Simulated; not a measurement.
# C6H4F3+: energies up the ladder

Aim: energies up the ladder, for C6H4F3+, with the cost of each level. Charge +1.

Program: an electronic-structure code. Level of theory: the levels named in each step. These are calculated values, not measurements.

## Step 1: The starting structure

Bond lengths: F1–C2 1.315 Å, C2–C3 1.370 Å, C3–C4 1.454 Å, C4–C5 1.455 Å, C5–C6 1.370 Å, C6–F7 1.315 Å, C2–C8 1.418 Å, C6–C8 1.418 Å, C8–F9 1.296 Å, C3–H10 1.083 Å, C4–H11 1.105 Å, C4–H12 1.108 Å, C5–H13 1.083 Å. Angles (14 of 21 angles, heavy atoms first): F1–C2–C3 120.9°, F1–C2–C8 118.4°, C3–C2–C8 120.7°, C2–C3–C4 121.0°, C3–C4–C5 116.9°, C4–C5–C6 121.0°, C5–C6–F7 120.9°, C5–C6–C8 120.7°, F7–C6–C8 118.4°, C2–C8–C6 119.7°, C2–C8–F9 120.2°, C6–C8–F9 120.1°, C2–C3–H10 119.2°, C4–C3–H10 119.9°.

Structure file:

```xyz
13

F    -0.1396    2.4313   -0.0519
C    -0.4248    1.1483   -0.0723
C    -1.7146    0.7175   -0.2393
C    -2.0321   -0.7017   -0.2670
C    -0.9223   -1.6280   -0.1045
C     0.3584   -1.1712    0.0637
F     1.3598   -2.0099    0.2110
C     0.6350    0.2193    0.0816
F     1.8517    0.6388    0.2382
H    -2.5044    1.4491   -0.3545
H    -2.5980   -0.9440   -1.1849
H    -2.8207   -0.9271    0.4785
H    -1.1044   -2.6953   -0.1160
```

## Step 2: A rough first relaxation, PBE-D4/def2-SVP

The input, input.yaml:

```yaml
crystal:
  periodic: [false, false, false]
  atoms:
    - { symbol: F, position_ang: [-0.13955, 2.43134, -0.05188] }
    - { symbol: C, position_ang: [-0.42477, 1.14827, -0.07234] }
    - { symbol: C, position_ang: [-1.71464, 0.71745, -0.23929] }
    - { symbol: C, position_ang: [-2.03211, -0.70167, -0.26697] }
    - { symbol: C, position_ang: [-0.92228, -1.62802, -0.10448] }
    - { symbol: C, position_ang: [0.35844, -1.17117, 0.0637] }
    - { symbol: F, position_ang: [1.35984, -2.00995, 0.21096] }
    - { symbol: C, position_ang: [0.635, 0.21931, 0.0816] }
    - { symbol: F, position_ang: [1.85166, 0.63878, 0.23821] }
    - { symbol: H, position_ang: [-2.50442, 1.44908, -0.3545] }
    - { symbol: H, position_ang: [-2.59798, -0.94404, -1.18489] }
    - { symbol: H, position_ang: [-2.82068, -0.92711, 0.47848] }
    - { symbol: H, position_ang: [-1.1044, -2.69527, -0.11597] }
total_charge: 1
basis:
  gaussian: { orbitals: def2-SVP }
hamiltonian:
  xc: pbe
  dispersion: d4
relax:
  f_tol: 0.03
  max_steps: 200
```

Command:

```console
> dft run input.yaml --threads 4 --pin off --max-ram 10240MiB --backend cpu --events-out ev --progress --plain --runs-dir out
```

Log, cut to the lines that bear on the results:

```text
Warning: RAYON_NUM_THREADS=4 ignored (pool sized by the plan → 4); use --threads N
[...]
Functional definition: PBE
[...]
1624 factors; their error is unknown
[...]
mean field -14402.31049031 eV, -529.2751482822 hartree, gradient 3.4e-5 eV, S^2 0.000000; 0 other end points of the search recorded, 0 dependent functions left out
[...]
reference -14402.31051741 eV, -529.2751492782 hartree; 33, 33 occupied and 113, 113 virtual orbitals, 1624 factors
relax step   1: F+E_penalty+E_count = -14402.62217495 eV  Δ(F+E_penalty+E_count) = +0.000e0 eV  max|allowed force component| = 7.191e-1 eV/Å  Δτ_max = 0.0000 Å  (33 SCF iters, accepted)
[...]
relax step   3: F+E_penalty+E_count = -14402.68642680 eV  Δ(F+E_penalty+E_count) = -9.358e-3 eV  max|allowed force component| = 9.729e-2 eV/Å  Δτ_max = 0.0178 Å  (33 SCF iters, accepted)
[...]
relax step   4: F+E_penalty+E_count = -14402.68715687 eV  Δ(F+E_penalty+E_count) = -7.301e-4 eV  max|allowed force component| = 2.558e-2 eV/Å  Δτ_max = 0.0059 Å  (34 SCF iters, accepted)
1624 factors; their error is unknown
[...]
mean field -14402.37737182 eV, -529.2776061325 hartree, gradient 2.0e-5 eV, S^2 0.000000; 1 other end points of the search recorded, 0 dependent functions left out
[...]
reference -14402.37739916 eV, -529.2776071372 hartree; 33, 33 occupied and 113, 113 virtual orbitals, 1624 factors
Total energy: -14402.68718421 eV, -529.2889915279 hartree
Atom 0 at    -0.100977     2.447341    -0.045074 Å, force     0.006275    -0.025585     0.000162 eV/Å
Atom 1 at    -0.431548     1.174392    -0.073851 Å, force    -0.008612     0.019277    -0.000051 eV/Å
Atom 2 at    -1.727364     0.739699    -0.243197 Å, force     0.009738     0.010608     0.002611 eV/Å
Atom 3 at    -2.027702    -0.700215    -0.264801 Å, force    -0.020889    -0.007161    -0.004543 eV/Å
Atom 4 at    -0.919111    -1.653705    -0.103876 Å, force     0.014013    -0.002193     0.003083 eV/Å
Atom 5 at     0.368983    -1.196143     0.064100 Å, force     0.005098    -0.020319     0.001950 eV/Å
Atom 6 at     1.400521    -1.998699     0.213546 Å, force    -0.010548     0.023766    -0.002481 eV/Å
Atom 7 at     0.620153     0.214067     0.080196 Å, force    -0.020440    -0.007179    -0.004845 eV/Å
Atom 8 at     1.835341     0.633638     0.238659 Å, force     0.004723     0.001774     0.001403 eV/Å
Atom 9 at    -2.536234     1.479227    -0.361515 Å, force     0.005195    -0.019899     0.000815 eV/Å
Atom 10 at    -2.600429    -0.948070    -1.200070 Å, force     0.010823     0.004389     0.012710 eV/Å
Atom 11 at    -2.825793    -0.925508     0.494557 Å, force     0.012469     0.003624    -0.009476 eV/Å
Atom 12 at    -1.111728    -2.739024    -0.116043 Å, force    -0.007846     0.018898    -0.001338 eV/Å
Dipole moment:    -1.110346    -0.383365    -0.144342 e Å
```

It took 21 s on 4 threads of Intel Xeon at 2.50GHz (Skylake/Cascade Lake), shared host; peak memory 0.22 GiB.

The steps of the relaxation:

```
step  E - E(step 1) (eV)  largest force component (eV/Å)
   1              0.0000                          0.7191
   2             -0.0549                          0.3512
   3             -0.0643                          0.0973
   4             -0.0650                          0.0256
```

Step 1 is the start.

Before: Bond lengths: F1–C2 1.315 Å, C2–C3 1.370 Å, C3–C4 1.454 Å, C4–C5 1.455 Å, C5–C6 1.370 Å, C6–F7 1.315 Å, C2–C8 1.418 Å, C6–C8 1.418 Å, C8–F9 1.296 Å, C3–H10 1.083 Å, C4–H11 1.105 Å, C4–H12 1.108 Å, C5–H13 1.083 Å. Angles (14 of 21 angles, heavy atoms first): F1–C2–C3 120.9°, F1–C2–C8 118.4°, C3–C2–C8 120.7°, C2–C3–C4 121.0°, C3–C4–C5 116.9°, C4–C5–C6 121.0°, C5–C6–F7 120.9°, C5–C6–C8 120.7°, F7–C6–C8 118.4°, C2–C8–C6 119.7°, C2–C8–F9 120.2°, C6–C8–F9 120.1°, C2–C3–H10 119.2°, C4–C3–H10 119.9°.

After: Bond lengths: F1–C2 1.315 Å, C2–C3 1.377 Å, C3–C4 1.471 Å, C4–C5 1.471 Å, C5–C6 1.377 Å, C6–F7 1.315 Å, C2–C8 1.432 Å, C6–C8 1.432 Å, C8–F9 1.295 Å, C3–H10 1.102 Å, C4–H11 1.124 Å, C4–H12 1.124 Å, C5–H13 1.102 Å. Angles (14 of 21 angles, heavy atoms first): F1–C2–C3 123.0°, F1–C2–C8 117.5°, C3–C2–C8 119.5°, C2–C3–C4 120.2°, C3–C4–C5 118.6°, C4–C5–C6 120.2°, C5–C6–F7 123.0°, C5–C6–C8 119.5°, F7–C6–C8 117.5°, C2–C8–C6 122.0°, C2–C8–F9 119.0°, C6–C8–F9 119.0°, C2–C3–H10 119.5°, C4–C3–H10 120.3°.

## Step 3: Relaxation, PBE0-D4/def2-TZVP

The input, input.yaml:

```yaml
crystal:
  periodic: [false, false, false]
  atoms:
    - { symbol: F, position_ang: [-0.10097727, 2.44734111, -0.04507357] }
    - { symbol: C, position_ang: [-0.43154779, 1.17439154, -0.0738513] }
    - { symbol: C, position_ang: [-1.72736449, 0.73969939, -0.24319707] }
    - { symbol: C, position_ang: [-2.02770237, -0.70021457, -0.26480071] }
    - { symbol: C, position_ang: [-0.9191114, -1.65370466, -0.10387565] }
    - { symbol: C, position_ang: [0.36898272, -1.19614323, 0.06409958] }
    - { symbol: F, position_ang: [1.40052117, -1.9986995, 0.21354603] }
    - { symbol: C, position_ang: [0.6201533, 0.21406701, 0.08019605] }
    - { symbol: F, position_ang: [1.83534056, 0.63363771, 0.23865865] }
    - { symbol: H, position_ang: [-2.53623408, 1.47922732, -0.36151539] }
    - { symbol: H, position_ang: [-2.60042902, -0.9480703, -1.20007004] }
    - { symbol: H, position_ang: [-2.82579342, -0.92550758, 0.49455666] }
    - { symbol: H, position_ang: [-1.11172789, -2.73902423, -0.11604324] }
total_charge: 1
basis:
  gaussian: { orbitals: def2-TZVP }
hamiltonian:
  xc: pbe0
  dispersion: d4
relax:
  f_tol: 0.004
  max_steps: 150
```

Command:

```console
> dft run input.yaml --threads 4 --pin off --max-ram 10240MiB --backend cpu --events-out ev --progress --plain --runs-dir out
```

Log:

```text
Warning: RAYON_NUM_THREADS=4 ignored (pool sized by the plan → 4); use --threads N
The last accepted step is kept in <dir> (removed where the run ends without a failure and the disk answers)
Engine: dft, x86_64-unknown-linux-gnu
Functional definition: PBE0
  parameter a = 0.25
  parameter kappa = 0.804
  parameter beta = 0.06672455060314922
  exchange = (1 - a)*pbe_x(kappa = kappa, mu = beta*pi^2/3) + a*exact_x
  correlation = pbe_c(beta = beta)
1724 factors; their error is unknown
mean field evaluation 1: about -14410.7240 eV, gradient 6.6e1 eV
mean field evaluation 2: about -14410.7090 eV, gradient 6.5e1 eV
mean field evaluation 4: about -14418.9712 eV, gradient 5.3e0 eV
mean field evaluation 8: about -14419.0657 eV, gradient 7.0e-1 eV
mean field evaluation 16: about -14419.0663 eV, gradient 1.2e-4 eV
mean field -14419.06634094 eV, -529.8909144355 hartree, gradient 1.4e-5 eV, S^2 0.000000; 0 other end points of the search recorded, 0 dependent functions left out
the calculation of the forces begins
reference -14419.06636872 eV, -529.8909154561 hartree; 33, 33 occupied and 270, 270 virtual orbitals, 1724 factors
relax step   1: F+E_penalty+E_count = -14419.32675321 eV  Δ(F+E_penalty+E_count) = +0.000e0 eV  max|allowed force component| = 8.076e-1 eV/Å  Δτ_max = 0.0000 Å  (32 SCF iters, accepted)
these checks for a lower state are left out or cut short: starts, cluster_reference, orbital_swaps, neighbouring_geometries, increment
1724 factors; their error is unknown
mean field -14419.14182507 eV, -529.8936884258 hartree, gradient 2.6e-5 eV, S^2 0.000000; 0 other end points of the search recorded, 0 dependent functions left out
the calculation of the forces begins
reference -14419.14185267 eV, -529.8936894402 hartree; 33, 33 occupied and 270, 270 virtual orbitals, 1724 factors
relax step   2: F+E_penalty+E_count = -14419.40411200 eV  Δ(F+E_penalty+E_count) = -7.736e-2 eV  max|allowed force component| = 2.903e-1 eV/Å  Δτ_max = 0.0278 Å  (34 SCF iters, accepted)
these checks for a lower state are left out or cut short: starts, cluster_reference, orbital_swaps, neighbouring_geometries, increment
1724 factors; their error is unknown
mean field evaluation 32: about -14419.1479 eV, gradient 2.4e-5 eV
mean field -14419.14790550 eV, -529.8939118775 hartree, gradient 2.5e-5 eV, S^2 0.000000; 0 other end points of the search recorded, 0 dependent functions left out
the calculation of the forces begins
reference -14419.14793304 eV, -529.8939128896 hartree; 33, 33 occupied and 270, 270 virtual orbitals, 1724 factors
relax step   3: F+E_penalty+E_count = -14419.41091066 eV  Δ(F+E_penalty+E_count) = -6.799e-3 eV  max|allowed force component| = 2.611e-2 eV/Å  Δτ_max = 0.0117 Å  (34 SCF iters, accepted)
these checks for a lower state are left out or cut short: starts, cluster_reference, orbital_swaps, neighbouring_geometries, increment
1724 factors; their error is unknown
mean field -14419.14797626 eV, -529.8939144779 hartree, gradient 2.5e-5 eV, S^2 0.000000; 0 other end points of the search recorded, 0 dependent functions left out
the calculation of the forces begins
reference -14419.14800380 eV, -529.8939154900 hartree; 33, 33 occupied and 270, 270 virtual orbitals, 1724 factors
relax step   4: F+E_penalty+E_count = -14419.41096433 eV  Δ(F+E_penalty+E_count) = -5.367e-5 eV  max|allowed force component| = 1.184e-2 eV/Å  Δτ_max = 0.0011 Å  (34 SCF iters, accepted)
these checks for a lower state are left out or cut short: starts, cluster_reference, orbital_swaps, neighbouring_geometries, increment
1724 factors; their error is unknown
mean field -14419.14800714 eV, -529.8939156127 hartree, gradient 2.5e-5 eV, S^2 0.000000; 0 other end points of the search recorded, 0 dependent functions left out
the calculation of the forces begins
reference -14419.14803468 eV, -529.8939166247 hartree; 33, 33 occupied and 270, 270 virtual orbitals, 1724 factors
relax step   5: F+E_penalty+E_count = -14419.41098916 eV  Δ(F+E_penalty+E_count) = -2.483e-5 eV  max|allowed force component| = 5.509e-3 eV/Å  Δτ_max = 0.0015 Å  (34 SCF iters, accepted)
these checks for a lower state are left out or cut short: starts, cluster_reference, orbital_swaps, neighbouring_geometries, increment
1724 factors; their error is unknown
mean field -14419.14800443 eV, -529.8939155133 hartree, gradient 2.5e-5 eV, S^2 0.000000; 0 other end points of the search recorded, 0 dependent functions left out
the calculation of the forces begins
reference -14419.14803197 eV, -529.8939165253 hartree; 33, 33 occupied and 270, 270 virtual orbitals, 1724 factors
relax step   6: F+E_penalty+E_count = -14419.41099026 eV  Δ(F+E_penalty+E_count) = -1.102e-6 eV  max|allowed force component| = 2.603e-3 eV/Å  Δτ_max = 0.0003 Å  (34 SCF iters, accepted)
1724 factors; their error is unknown
mean field evaluation 64: about -14418.6339 eV, gradient 1.4e1 eV
mean field -14419.14800443 eV, -529.8939155133 hartree, gradient 2.5e-5 eV, S^2 0.000000; 1 other end points of the search recorded, 0 dependent functions left out
the calculation of the forces begins
reference -14419.14803197 eV, -529.8939165253 hartree; 33, 33 occupied and 270, 270 virtual orbitals, 1724 factors
Total energy: -14419.41101780 eV, -529.9035810762 hartree
Atom 0 at    -0.105266     2.418755    -0.045715 Å, force    -0.000372    -0.000429     0.000074 eV/Å
Atom 1 at    -0.439866     1.155971    -0.074593 Å, force     0.001347     0.000628    -0.000712 eV/Å
Atom 2 at    -1.714638     0.730804    -0.240715 Å, force    -0.000354    -0.000742    -0.001129 eV/Å
Atom 3 at    -2.016264    -0.696243    -0.263046 Å, force     0.000397     0.000175     0.000716 eV/Å
Atom 4 at    -0.914436    -1.638713    -0.102841 Å, force    -0.000696     0.000256    -0.001165 eV/Å
Atom 5 at     0.351270    -1.186702     0.061722 Å, force     0.001482     0.000245    -0.000706 eV/Å
Atom 6 at     1.379824    -1.978821     0.210168 Å, force    -0.000559     0.000122     0.000046 eV/Å
Atom 7 at     0.596836     0.205999     0.076893 Å, force    -0.001902    -0.000493     0.002603 eV/Å
Atom 8 at     1.797836     0.620692     0.233413 Å, force     0.000835     0.000233    -0.000864 eV/Å
Atom 9 at    -2.516111     1.452551    -0.357986 Å, force    -0.000020     0.000193     0.000690 eV/Å
Atom 10 at    -2.568549    -0.936794    -1.191793 Å, force     0.000015     0.000000    -0.000118 eV/Å
Atom 11 at    -2.794588    -0.915086     0.493169 Å, force    -0.000252    -0.000095    -0.000135 eV/Å
Atom 12 at    -1.111939    -2.705412    -0.116046 Å, force     0.000077    -0.000093     0.000700 eV/Å
Dipole moment:    -1.159496    -0.400349    -0.150895 e Å
```

Run time: 2 min. Hardware: 4 threads of Intel Xeon at 2.50GHz (Skylake/Cascade Lake), shared host; peak memory 1.2 GiB.

Step by step:

| step | energy from step 1 (eV) | largest force component (eV/Å) |
| --- | --- | --- |
| 1 | 0.0000 | 0.8076 |
| 2 | -0.0774 | 0.2903 |
| 3 | -0.0842 | 0.0261 |
| 4 | -0.0842 | 0.0118 |
| 5 | -0.0842 | 0.0055 |
| 6 | -0.0842 | 0.0026 |

Step 1 is the start.

Before: Bond lengths: F1–C2 1.315 Å, C2–C3 1.377 Å, C3–C4 1.471 Å, C4–C5 1.471 Å, C5–C6 1.377 Å, C6–F7 1.315 Å, C2–C8 1.432 Å, C6–C8 1.432 Å, C8–F9 1.295 Å, C3–H10 1.102 Å, C4–H11 1.124 Å, C4–H12 1.124 Å, C5–H13 1.102 Å. Angles (14 of 21 angles, heavy atoms first): F1–C2–C3 123.0°, F1–C2–C8 117.5°, C3–C2–C8 119.5°, C2–C3–C4 120.2°, C3–C4–C5 118.6°, C4–C5–C6 120.2°, C5–C6–F7 123.0°, C5–C6–C8 119.5°, F7–C6–C8 117.5°, C2–C8–C6 122.0°, C2–C8–F9 119.0°, C6–C8–F9 119.0°, C2–C3–H10 119.5°, C4–C3–H10 120.3°.

After: Bond lengths: F1–C2 1.307 Å, C2–C3 1.354 Å, C3–C4 1.459 Å, C4–C5 1.459 Å, C5–C6 1.354 Å, C6–F7 1.307 Å, C2–C8 1.414 Å, C6–C8 1.414 Å, C8–F9 1.280 Å, C3–H10 1.085 Å, C4–H11 1.107 Å, C4–H12 1.107 Å, C5–H13 1.085 Å. Angles (14 of 21 angles, heavy atoms first): F1–C2–C3 123.2°, F1–C2–C8 117.3°, C3–C2–C8 119.5°, C2–C3–C4 120.2°, C3–C4–C5 118.3°, C4–C5–C6 120.2°, C5–C6–F7 123.2°, C5–C6–C8 119.5°, F7–C6–C8 117.3°, C2–C8–C6 122.2°, C2–C8–F9 118.9°, C6–C8–F9 118.9°, C2–C3–H10 120.0°, C4–C3–H10 119.8°.

## Step 4: Relaxation, PBE0-D4/def2-SVP

The input, input.yaml:

```yaml
crystal:
  periodic: [false, false, false]
  atoms:
    - { symbol: F, position_ang: [-0.10526632, 2.41875482, -0.04571547] }
    - { symbol: C, position_ang: [-0.43986606, 1.15597116, -0.07459274] }
    - { symbol: C, position_ang: [-1.71463771, 0.73080388, -0.24071541] }
    - { symbol: C, position_ang: [-2.01626399, -0.69624278, -0.26304554] }
    - { symbol: C, position_ang: [-0.91443615, -1.63871258, -0.10284117] }
    - { symbol: C, position_ang: [0.35126996, -1.18670187, 0.0617217] }
    - { symbol: F, position_ang: [1.37982432, -1.9788213, 0.21016775] }
    - { symbol: C, position_ang: [0.5968359, 0.20599852, 0.07689339] }
    - { symbol: F, position_ang: [1.79783638, 0.62069159, 0.23341262] }
    - { symbol: H, position_ang: [-2.51611086, 1.45255054, -0.35798584] }
    - { symbol: H, position_ang: [-2.56854853, -0.93679389, -1.19179254] }
    - { symbol: H, position_ang: [-2.7945876, -0.91508596, 0.49316876] }
    - { symbol: H, position_ang: [-1.11193933, -2.70541213, -0.11604552] }
total_charge: 1
basis:
  gaussian: { orbitals: def2-SVP }
hamiltonian:
  xc: pbe0
  dispersion: d4
relax:
  f_tol: 0.004
  max_steps: 80
```

Command:

```console
> dft run input.yaml --threads 4 --pin off --max-ram 10240MiB --backend cpu --events-out ev --progress --plain --runs-dir out
```

Log, cut to the lines that bear on the results:

```text
Warning: RAYON_NUM_THREADS=4 ignored (pool sized by the plan → 4); use --threads N
[...]
[... 1 set-up line as earlier in the session ...]
[...]
1642 factors; integrals over basis functions are off by at most 3.7e-4 eV
[...]
mean field -14402.47665137 eV, -529.2812545885 hartree, gradient 9.6e-6 eV, S^2 0.000000; 0 other end points of the search recorded, 0 dependent functions left out
[...]
reference -14402.47667023 eV, -529.2812552815 hartree; 33, 33 occupied and 113, 113 virtual orbitals, 1642 factors
relax step   1: F+E_penalty+E_count = -14402.73963720 eV  Δ(F+E_penalty+E_count) = +0.000e0 eV  max|allowed force component| = 5.737e-1 eV/Å  Δτ_max = 0.0000 Å  (31 SCF iters, accepted)
[...]
relax step   4: F+E_penalty+E_count = -14402.75404101 eV  Δ(F+E_penalty+E_count) = -1.979e-5 eV  max|allowed force component| = 7.530e-3 eV/Å  Δτ_max = 0.0007 Å  (23 SCF iters, accepted)
[...]
Atom 3 at    -2.020854    -0.697826    -0.263616 Å, force     0.002060     0.000716     0.000354 eV/Å
Atom 4 at    -0.915782    -1.643097    -0.102909 Å, force    -0.001324     0.002034    -0.000360 eV/Å
Atom 5 at     0.359865    -1.190864     0.062898 Å, force     0.000683    -0.000399     0.000103 eV/Å
Atom 6 at     1.385468    -1.980059     0.210944 Å, force    -0.000255     0.000476    -0.000090 eV/Å
Atom 7 at     0.605790     0.209091     0.078081 Å, force     0.001132     0.000406     0.000418 eV/Å
Atom 8 at     1.805276     0.623246     0.234143 Å, force    -0.001190    -0.000416    -0.000239 eV/Å
Atom 9 at    -2.522577     1.466181    -0.358726 Å, force    -0.000559    -0.000323    -0.000011 eV/Å
Atom 10 at    -2.580749    -0.941174    -1.196261 Å, force    -0.000042    -0.000089    -0.001289 eV/Å
Atom 11 at    -2.808017    -0.919582     0.493835 Å, force    -0.000441    -0.000077     0.001232 eV/Å
Atom 12 at    -1.108820    -2.720163    -0.115134 Å, force    -0.000639    -0.000084    -0.000025 eV/Å
Dipole moment:    -1.171197    -0.404387    -0.152377 e Å
```

It took 39 s on 4 threads of Intel Xeon at 2.50GHz (Skylake/Cascade Lake), shared host; peak memory 0.46 GiB.

Relaxation path:

| step | energy from step 1 (eV) | largest force component (eV/Å) |
| --- | --- | --- |
| 1 | 0.0000 | 0.5737 |
| 2 | -0.0131 | 0.2246 |
| 3 | -0.0144 | 0.0261 |
| 4 | -0.0144 | 0.0075 |
| 5 | -0.0144 | 0.0024 |

Step 1 is the start.

Before: Bond lengths: F1–C2 1.307 Å, C2–C3 1.354 Å, C3–C4 1.459 Å, C4–C5 1.459 Å, C5–C6 1.354 Å, C6–F7 1.307 Å, C2–C8 1.414 Å, C6–C8 1.414 Å, C8–F9 1.280 Å, C3–H10 1.085 Å, C4–H11 1.107 Å, C4–H12 1.107 Å, C5–H13 1.085 Å. Angles (14 of 21 angles, heavy atoms first): F1–C2–C3 123.2°, F1–C2–C8 117.3°, C3–C2–C8 119.5°, C2–C3–C4 120.2°, C3–C4–C5 118.3°, C4–C5–C6 120.2°, C5–C6–F7 123.2°, C5–C6–C8 119.5°, F7–C6–C8 117.3°, C2–C8–C6 122.2°, C2–C8–F9 118.9°, C6–C8–F9 118.9°, C2–C3–H10 120.0°, C4–C3–H10 119.8°.

After: Bond lengths: F1–C2 1.303 Å, C2–C3 1.364 Å, C3–C4 1.463 Å, C4–C5 1.463 Å, C5–C6 1.364 Å, C6–F7 1.303 Å, C2–C8 1.421 Å, C6–C8 1.421 Å, C8–F9 1.279 Å, C3–H10 1.094 Å, C4–H11 1.115 Å, C4–H12 1.115 Å, C5–H13 1.094 Å. Angles (14 of 21 angles, heavy atoms first): F1–C2–C3 123.3°, F1–C2–C8 117.3°, C3–C2–C8 119.3°, C2–C3–C4 120.4°, C3–C4–C5 118.3°, C4–C5–C6 120.4°, C5–C6–F7 123.3°, C5–C6–C8 119.3°, F7–C6–C8 117.3°, C2–C8–C6 122.3°, C2–C8–F9 118.9°, C6–C8–F9 118.9°, C2–C3–H10 119.5°, C4–C3–H10 120.1°.

(Part 1 of 2 ends here.)
